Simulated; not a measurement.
# CHBBrF: geometry optimisation

Aim: relax CHBBrF at this level.

Program: an electronic-structure code. Level of theory: RKS r2SCAN0-D4/def2-SVP. These are calculated values, not measurements.

1 further run of the same task is left out (set aside as unsound or not needed).

## 1. The starting structure

SMILES `FB=CBr`, 5 atoms, charge 0, spin multiplicity 1.

Atoms are counted from 1 here; the program's logs count them from 0.

Bond lengths: F1–B2 1.292 Å, B2–C3 1.399 Å, C3–Br4 1.920 Å, C3–H5 1.096 Å. Angles: F1–B2–C3 178.1°, B2–C3–Br4 113.8°, B2–C3–H5 130.0°, Br4–C3–H5 116.2°.

As a file:

```mol
CHBBrF
  3D, bonds by distance, orders not assigned

  5  4  0  0  0  0  0  0  0  0999 V2000
   -1.4907   -1.2911    0.9136 F   0  0
   -0.6961   -0.4297    0.3691 B   0  0
    0.1968    0.4711   -0.2204 C   0  0
    1.9404   -0.2661   -0.5433 Br  0  0
    0.0496    1.5157   -0.5191 H   0  0
  1  2  8  0
  2  3  8  0
  3  4  8  0
  3  5  8  0
M  END
```

## 2. Relaxation

input.yaml

```yaml
crystal:
  periodic: [false, false, false]
  atoms:
    - { symbol: F, position_ang: [-1.49074, -1.291075, 0.913626] }
    - { symbol: B, position_ang: [-0.696118, -0.429672, 0.369119] }
    - { symbol: C, position_ang: [0.196808, 0.471128, -0.220387] }
    - { symbol: Br, position_ang: [1.940412, -0.266086, -0.543286] }
    - { symbol: H, position_ang: [0.04964, 1.515715, -0.519071] }
basis:
  gaussian: { orbitals: def2-SVP }
hamiltonian:
  xc: { name: r2SCAN0 }
  dispersion: d4
output:
  forces: true
relax:
  f_tol: 0.003
  max_steps: 120
```

On the command line:

```bash
> dft run input.yaml --threads 1 --pin off --max-ram 2560MiB --backend cpu --events-out ev --progress --plain --runs-dir out
```

Q: Predict the outcome of this session. Wanted: energy gained; root mean square move; dipole moment.

As calculated:

| quantity | value |
| --- | --- |
| energy gained | 0.0196 eV |
| root mean square move | 0.031 Å |
| dipole moment | 1.78 D |

In words: Bond lengths: F1–B2 1.276 Å, B2–C3 1.386 Å, C3–Br4 1.898 Å, C3–H5 1.085 Å. Angles: F1–B2–C3 178.7°, B2–C3–Br4 116.3°, B2–C3–H5 127.9°, Br4–C3–H5 115.8°. No frequencies were computed here.

Of two timed runs behind this, the shorter took 0.54 s of wall time and the longer 24 s, on one thread of Intel Xeon Platinum 8488C (Sapphire Rapids). The hosts were shared with other jobs. The program was a development build.
